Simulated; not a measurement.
**Ga started on a Cu site in zincblende CuI, 64 atoms, charge 0**

Aim: let the atoms about the defect relax, then read the frontier levels by PBEsol, HSE06 and r²SCAN.

Program: an electronic-structure code, PAW, plane waves. These are calculated values, not measurements.

## 1. The starting cell

64 atoms (31 Cu, 1 Ga, 32 I); a = 11.882 Å, b = 11.882 Å, c = 11.882 Å, α = 90.00°, β = 90.00°, γ = 90.00°. All atoms were shaken off their sites by about 0.02 Å along each axis. Defect site 1: (0.500, 0.500, 0.500).

Plan of the steps: (2) PBEsol relaxation at the single k point (¼, ¼, ¼), on 1 × NVIDIA GB200 with 8 threads of Arm Neoverse-V2; (3) HSE06 single point at the single k point (¼, ¼, ¼), on 1 × NVIDIA GB200 with 8 threads of Arm Neoverse-V2; (4) r²SCAN single point at the single k point (¼, ¼, ¼), on 1 × NVIDIA GB200 with 8 threads of Arm Neoverse-V2.

## 2. PBEsol relaxation in the fixed cell

in.yaml reads:

```yaml
crystal:
  lattice:
    - [11.881670, 0.000000, 0.000000]
    - [0.000000, 11.881670, 0.000000]
    - [0.000000, 0.000000, 11.881670]
  atoms:
    - { symbol: Cu, position: [0.999593, 0.998859, 0.997966] }
    - { symbol: Cu, position: [0.001778, 0.999222, 0.498295] }
    - { symbol: Cu, position: [0.999932, 0.499635, 0.999483] }
    - { symbol: Cu, position: [0.998132, 0.501414, 0.501898] }
    - { symbol: Cu, position: [0.498404, 0.999724, 0.003066] }
    - { symbol: Cu, position: [0.500018, 0.002800, 0.499736] }
    - { symbol: Cu, position: [0.502287, 0.502894, 0.999571] }
    - { symbol: Cu, position: [0.247984, 0.249585, 0.000298] }
    - { symbol: Cu, position: [0.251534, 0.249294, 0.497638] }
    - { symbol: Cu, position: [0.252824, 0.751418, 0.999935] }
    - { symbol: Cu, position: [0.249737, 0.746644, 0.499392] }
    - { symbol: Cu, position: [0.751381, 0.249951, 0.997567] }
    - { symbol: Cu, position: [0.750444, 0.251669, 0.502891] }
    - { symbol: Cu, position: [0.749635, 0.750140, 0.000298] }
    - { symbol: Cu, position: [0.750895, 0.749043, 0.501606] }
    - { symbol: Cu, position: [0.252573, 0.998792, 0.250186] }
    - { symbol: Cu, position: [0.247845, 0.000115, 0.749379] }
    - { symbol: Cu, position: [0.251855, 0.496161, 0.249132] }
    - { symbol: Cu, position: [0.249048, 0.500527, 0.751180] }
    - { symbol: Cu, position: [0.748413, 0.002176, 0.248998] }
    - { symbol: Cu, position: [0.751228, 0.001637, 0.749535] }
    - { symbol: Cu, position: [0.748848, 0.501037, 0.250499] }
    - { symbol: Cu, position: [0.748409, 0.500345, 0.748410] }
    - { symbol: Cu, position: [0.003504, 0.247972, 0.251706] }
    - { symbol: Cu, position: [0.997501, 0.252330, 0.750765] }
    - { symbol: Cu, position: [0.997697, 0.751893, 0.248034] }
    - { symbol: Cu, position: [0.998894, 0.749368, 0.752927] }
    - { symbol: Cu, position: [0.499144, 0.248535, 0.251786] }
    - { symbol: Cu, position: [0.500589, 0.249747, 0.751093] }
    - { symbol: Cu, position: [0.500935, 0.752981, 0.249423] }
    - { symbol: Cu, position: [0.497351, 0.749552, 0.747234] }
    - { symbol: Ga, position: [0.500832, 0.498300, 0.499076] }
    - { symbol: I, position: [0.122572, 0.126438, 0.123731] }
    - { symbol: I, position: [0.127269, 0.123185, 0.623883] }
    - { symbol: I, position: [0.124267, 0.626277, 0.120747] }
    - { symbol: I, position: [0.125266, 0.626347, 0.624428] }
    - { symbol: I, position: [0.624039, 0.127614, 0.125095] }
    - { symbol: I, position: [0.625017, 0.126197, 0.623826] }
    - { symbol: I, position: [0.623337, 0.625625, 0.128859] }
    - { symbol: I, position: [0.623021, 0.625602, 0.621329] }
    - { symbol: I, position: [0.375005, 0.377704, 0.128429] }
    - { symbol: I, position: [0.379168, 0.374541, 0.624172] }
    - { symbol: I, position: [0.373126, 0.874564, 0.125274] }
    - { symbol: I, position: [0.374467, 0.873657, 0.624219] }
    - { symbol: I, position: [0.875538, 0.373596, 0.124787] }
    - { symbol: I, position: [0.874527, 0.372036, 0.623948] }
    - { symbol: I, position: [0.875406, 0.878003, 0.128178] }
    - { symbol: I, position: [0.875902, 0.876367, 0.624292] }
    - { symbol: I, position: [0.374069, 0.120851, 0.372979] }
    - { symbol: I, position: [0.375087, 0.120769, 0.875733] }
    - { symbol: I, position: [0.376855, 0.628297, 0.375047] }
    - { symbol: I, position: [0.375227, 0.625059, 0.871147] }
    - { symbol: I, position: [0.872093, 0.123596, 0.376168] }
    - { symbol: I, position: [0.875690, 0.127745, 0.871887] }
    - { symbol: I, position: [0.870798, 0.624770, 0.375047] }
    - { symbol: I, position: [0.875018, 0.624676, 0.875938] }
    - { symbol: I, position: [0.124945, 0.374807, 0.376020] }
    - { symbol: I, position: [0.125452, 0.375573, 0.874284] }
    - { symbol: I, position: [0.128353, 0.878140, 0.373718] }
    - { symbol: I, position: [0.127133, 0.874642, 0.874898] }
    - { symbol: I, position: [0.624376, 0.373954, 0.377118] }
    - { symbol: I, position: [0.626001, 0.374379, 0.874117] }
    - { symbol: I, position: [0.623119, 0.875476, 0.373812] }
    - { symbol: I, position: [0.626012, 0.877965, 0.875872] }
  symmetry: { detect: false }
kpoints:
  mp_grid: { grid: [1, 1, 1], shift: [0.25, 0.25, 0.25] }
hamiltonian:
  xc: pbesol
scf:
  occupations: { method: fermi_dirac, width: 0.01 }
relax:
  f_tol: 0.03
  max_steps: 80
  escape_saddle: false
  adjacent_minimum: "off"
output:
  forces: true
  eigenvalues: true
  populations: true
```

Run with:

```
> dft run in.yaml --threads 8 --pin off --max-ram 118750MiB --runs-dir r --events-out ev --progress --plain --backend cuda --devices 0, --max-vram 170GiB
```

Only the run's report was kept, not its log:

```tsv
item	value
plane waves	32795
k points	1
bands	688
electrons	1146
SCF iterations of the last step	10
free energy (eV)	-445835.6097
E at zero smearing (eV)	-445835.6097
Fermi energy (eV)	9.760
largest force (eV/Å)	0.029 on atom 37
```

Run time: 21 s. Hardware: 1 × NVIDIA GB200 with 8 threads of Arm Neoverse-V2, shared host; peak host memory 2.2 GiB.

The walk:

```tsv
accepted step	energy change (eV)	largest force component (eV/Å)	SCF cycles
1	0.000	1.750	9
2	-1.566	0.792	8
3	-2.148	0.101	8
4	-2.195	0.102	12
5	-2.209	0.037	10
6	-2.226	0.080	11
7	-2.248	0.121	11
8	-2.276	0.145	8
9	-2.323	0.158	7
10	-2.381	0.181	6
11	-2.457	0.192	6
12	-2.542	0.175	6
13	-2.639	0.145	7
14	-2.709	0.091	8
15	-2.748	0.087	9
16	-2.753	0.039	7
17	-2.755	0.017	10
```

Largest shifts, less the median shift:

```tsv
atom	shift (Å)	dx	dy	dz
Ga32	2.276	-1.331	-1.295	-1.315
I42	0.236	-0.101	-0.040	0.210
I61	0.230	0.213	-0.033	-0.082
I51	0.195	-0.073	0.171	-0.057
I41	0.149	0.000	-0.026	-0.147
Cu11	0.139	-0.042	0.123	0.048
I40	0.126	-0.068	-0.092	-0.052
Cu22	0.114	0.091	0.040	-0.056
```

Distances from the placed atom Ga32:

```tsv
atom	before (Å)	after (Å)	own shift (Å)
Cu9	4.187	2.643	0.099
Cu28	4.176	2.643	0.095
Cu18	4.192	2.643	0.111
I42	2.542	3.026	0.247
I51	2.594	3.026	0.198
I61	2.537	3.027	0.241
I49	4.962	3.244	0.060
I41	4.866	3.244	0.126
```

Spacing of the frontier levels at the single k point (¼, ¼, ¼): 2.01 eV (8.751 to 10.763 eV).

## 3. HSE06 on the final geometry

in.yaml reads:

```yaml
crystal:
  lattice:
    - [11.881670, 0.000000, 0.000000]
    - [0.000000, 11.881670, 0.000000]
    - [0.000000, 0.000000, 11.881670]
  atoms:
    - { symbol: Cu, position: [0.001173, 0.001409, 0.001026] }
    - { symbol: Cu, position: [0.000685, 0.000919, 0.503726] }
    - { symbol: Cu, position: [0.000683, 0.504128, 0.000555] }
    - { symbol: Cu, position: [0.998345, 0.504955, 0.504579] }
    - { symbol: Cu, position: [0.503896, 0.000920, 0.000559] }
    - { symbol: Cu, position: [0.504728, 0.998588, 0.504580] }
    - { symbol: Cu, position: [0.504725, 0.504950, 0.998203] }
    - { symbol: Cu, position: [0.249499, 0.249734, 0.998721] }
    - { symbol: Cu, position: [0.254768, 0.255006, 0.502780] }
    - { symbol: Cu, position: [0.250974, 0.752168, 0.001829] }
    - { symbol: Cu, position: [0.247857, 0.758402, 0.505373] }
    - { symbol: Cu, position: [0.751928, 0.251196, 0.001828] }
    - { symbol: Cu, position: [0.758200, 0.248085, 0.505389] }
    - { symbol: Cu, position: [0.752263, 0.752492, 0.000421] }
    - { symbol: Cu, position: [0.747709, 0.747942, 0.507049] }
    - { symbol: Cu, position: [0.249493, 0.999109, 0.249345] }
    - { symbol: Cu, position: [0.250973, 0.002217, 0.751787] }
    - { symbol: Cu, position: [0.254760, 0.503153, 0.254628] }
    - { symbol: Cu, position: [0.247849, 0.505747, 0.758037] }
    - { symbol: Cu, position: [0.751932, 0.002208, 0.250821] }
    - { symbol: Cu, position: [0.752265, 0.000806, 0.752121] }
    - { symbol: Cu, position: [0.758199, 0.505757, 0.247692] }
    - { symbol: Cu, position: [0.747698, 0.507433, 0.747553] }
    - { symbol: Cu, position: [0.998863, 0.249721, 0.249340] }
    - { symbol: Cu, position: [0.001993, 0.251204, 0.751783] }
    - { symbol: Cu, position: [0.001988, 0.752162, 0.250825] }
    - { symbol: Cu, position: [0.000565, 0.752497, 0.752119] }
    - { symbol: Cu, position: [0.502923, 0.255005, 0.254634] }
    - { symbol: Cu, position: [0.505518, 0.248089, 0.758038] }
    - { symbol: Cu, position: [0.505522, 0.758412, 0.247709] }
    - { symbol: Cu, position: [0.507183, 0.747942, 0.747560] }
    - { symbol: Ga, position: [0.390456, 0.390695, 0.390332] }
    - { symbol: I, position: [0.125749, 0.125988, 0.125589] }
    - { symbol: I, position: [0.126458, 0.126679, 0.625426] }
    - { symbol: I, position: [0.126475, 0.625821, 0.126314] }
    - { symbol: I, position: [0.126083, 0.627700, 0.627329] }
    - { symbol: I, position: [0.625582, 0.126703, 0.126336] }
    - { symbol: I, position: [0.627481, 0.126329, 0.627326] }
    - { symbol: I, position: [0.627472, 0.627699, 0.125938] }
    - { symbol: I, position: [0.618993, 0.619244, 0.618851] }
    - { symbol: I, position: [0.376684, 0.376918, 0.118014] }
    - { symbol: I, position: [0.372363, 0.372603, 0.643739] }
    - { symbol: I, position: [0.376173, 0.878285, 0.123581] }
    - { symbol: I, position: [0.377264, 0.876908, 0.629104] }
    - { symbol: I, position: [0.878049, 0.376394, 0.123559] }
    - { symbol: I, position: [0.876673, 0.377509, 0.629132] }
    - { symbol: I, position: [0.876252, 0.876469, 0.125716] }
    - { symbol: I, position: [0.875136, 0.875377, 0.626258] }
    - { symbol: I, position: [0.376681, 0.118390, 0.376548] }
    - { symbol: I, position: [0.376184, 0.123939, 0.877923] }
    - { symbol: I, position: [0.372359, 0.644119, 0.372203] }
    - { symbol: I, position: [0.377269, 0.629484, 0.876525] }
    - { symbol: I, position: [0.878041, 0.123956, 0.376023] }
    - { symbol: I, position: [0.876258, 0.126103, 0.876093] }
    - { symbol: I, position: [0.876669, 0.629496, 0.377127] }
    - { symbol: I, position: [0.875134, 0.626629, 0.874986] }
    - { symbol: I, position: [0.118132, 0.376904, 0.376538] }
    - { symbol: I, position: [0.123698, 0.376413, 0.877928] }
    - { symbol: I, position: [0.123731, 0.878282, 0.376029] }
    - { symbol: I, position: [0.125858, 0.876486, 0.876096] }
    - { symbol: I, position: [0.643957, 0.372562, 0.372180] }
    - { symbol: I, position: [0.629267, 0.377503, 0.876518] }
    - { symbol: I, position: [0.629260, 0.876905, 0.377127] }
    - { symbol: I, position: [0.626398, 0.875367, 0.874988] }
  symmetry: { detect: false }
kpoints:
  mp_grid: { grid: [1, 1, 1], shift: [0.25, 0.25, 0.25] }
hamiltonian:
  xc: hse06
scf:
  occupations: { method: fermi_dirac, width: 0.01 }
output:
  forces: true
  eigenvalues: true
  populations: true
  eigenstates: { kpoints: [[0.25, 0.25, 0.25]], e_range: [-6.0, 6.0], localisation: true }
```

Run with:

```
> dft run in.yaml --threads 8 --pin off --max-ram 118750MiB --runs-dir r --events-out ev --progress --plain --backend cuda --devices 0, --max-vram 170GiB
```

Only the run's report was kept, not its log:

```tsv
item	value
plane waves	32795
k points	1
bands	688
electrons	1146
SCF iterations	22
outer exchange loops	3
free energy (eV)	-449715.4413
E at zero smearing (eV)	-449715.4413
Fermi energy (eV)	9.711
largest force (eV/Å)	0.294 on atom 32
```

It took 65 s on 1 × NVIDIA GB200 with 8 threads of Arm Neoverse-V2, shared host; peak host memory 6.5 GiB.

At the single k point (¼, ¼, ¼) the filled levels end at 8.044 eV and the empty ones begin at 11.382 eV, a spacing of 3.34 eV.

The states next to the gap (eigenstates.tsv), from the top filled level:

```tsv
level (eV)	spin	filling	atoms sharing it	main element	its share	largest atom
-0.47	both	2.00	52.3	Cu	0.55	–
-0.10	both	2.00	60.4	Cu	0.51	–
-0.10	both	2.00	60.4	Cu	0.51	–
0.00	both	2.00	13.4	I	0.42	Ga32 (0.21)
3.34	both	0.00	15.1	Cu	0.40	Ga32 (0.22)
3.35	both	0.00	10.1	I	0.38	Ga32 (0.25)
3.35	both	0.00	10.1	I	0.38	Ga32 (0.25)
3.66	both	0.00	56.5	Cu	0.56	–
```


## 4. r²SCAN single point

in.yaml: that of step 3 with these lines changed.

```diff
@@ -74,3 +74,3 @@
 hamiltonian:
-  xc: hse06
+  xc: r2scan
 scf:
```

Run with:

```
> dft run in.yaml --threads 8 --pin off --max-ram 118750MiB --runs-dir r --events-out ev --progress --plain --backend cuda --devices 0, --max-vram 170GiB
```

From the report of the run (the log itself wasn't saved):

```tsv
item	value
plane waves	42691
k points	1
bands	688
electrons	1146
SCF iterations	14
free energy (eV)	-450266.7843
E at zero smearing (eV)	-450266.7843
Fermi energy (eV)	9.958
largest force (eV/Å)	0.126 on atom 40
```

Run time: 7.7 s. Hardware: 1 × NVIDIA GB200 with 8 threads of Arm Neoverse-V2, shared host; peak host memory 4.6 GiB.

At the single k point (¼, ¼, ¼) the filled levels end at 8.720 eV and the empty ones begin at 11.189 eV, a spacing of 2.47 eV.

The states next to the gap (eigenstates.tsv), from the top filled level:

```tsv
level (eV)	spin	filling	atoms sharing it	main element	its share	largest atom
-0.32	both	2.00	46.8	Cu	0.68	–
-0.10	both	2.00	20.5	Cu	0.51	Ga32 (0.15)
0.00	both	2.00	55.6	Cu	0.63	–
0.00	both	2.00	55.6	Cu	0.63	–
2.47	both	0.00	18.7	Cu	0.43	Ga32 (0.19)
2.50	both	0.00	11.0	Cu	0.40	Ga32 (0.23)
2.50	both	0.00	11.0	Cu	0.40	Ga32 (0.23)
2.76	both	0.00	54.5	Cu	0.57	–
```

The largest force by r²SCAN is 0.13 eV/Å, on I40: the geometry is not this level's minimum.

## 5. Outcome

| level | time | top filled to lowest empty (eV) |
| --- | --- | --- |
| PBEsol, relaxation | 21 s (GPU) | 2.01 |
| HSE06 | 65 s (GPU) | 3.34 |
| r²SCAN | 7.7 s (GPU) | 2.47 |

| quantity | value |
| --- | --- |
| relaxation | 17 recorded steps, 2.75 eV gained |
| largest shift | 2.28 Å (Ga32) |

**In words.** The relaxation lowers the energy by 2.75 eV; the largest shift is 2.28 Å (Ga32). At the same k points, PBEsol gives a spacing 1.33 eV smaller and r²SCAN gives a spacing 0.87 eV smaller than the 3.34 eV of HSE06. In a defect cell this spacing can involve defect levels, so it need not be the gap. The price of HSE06 is about 8.5 times the time of r²SCAN here. No spin–orbit coupling is included; with elements this heavy it would shift the edges.
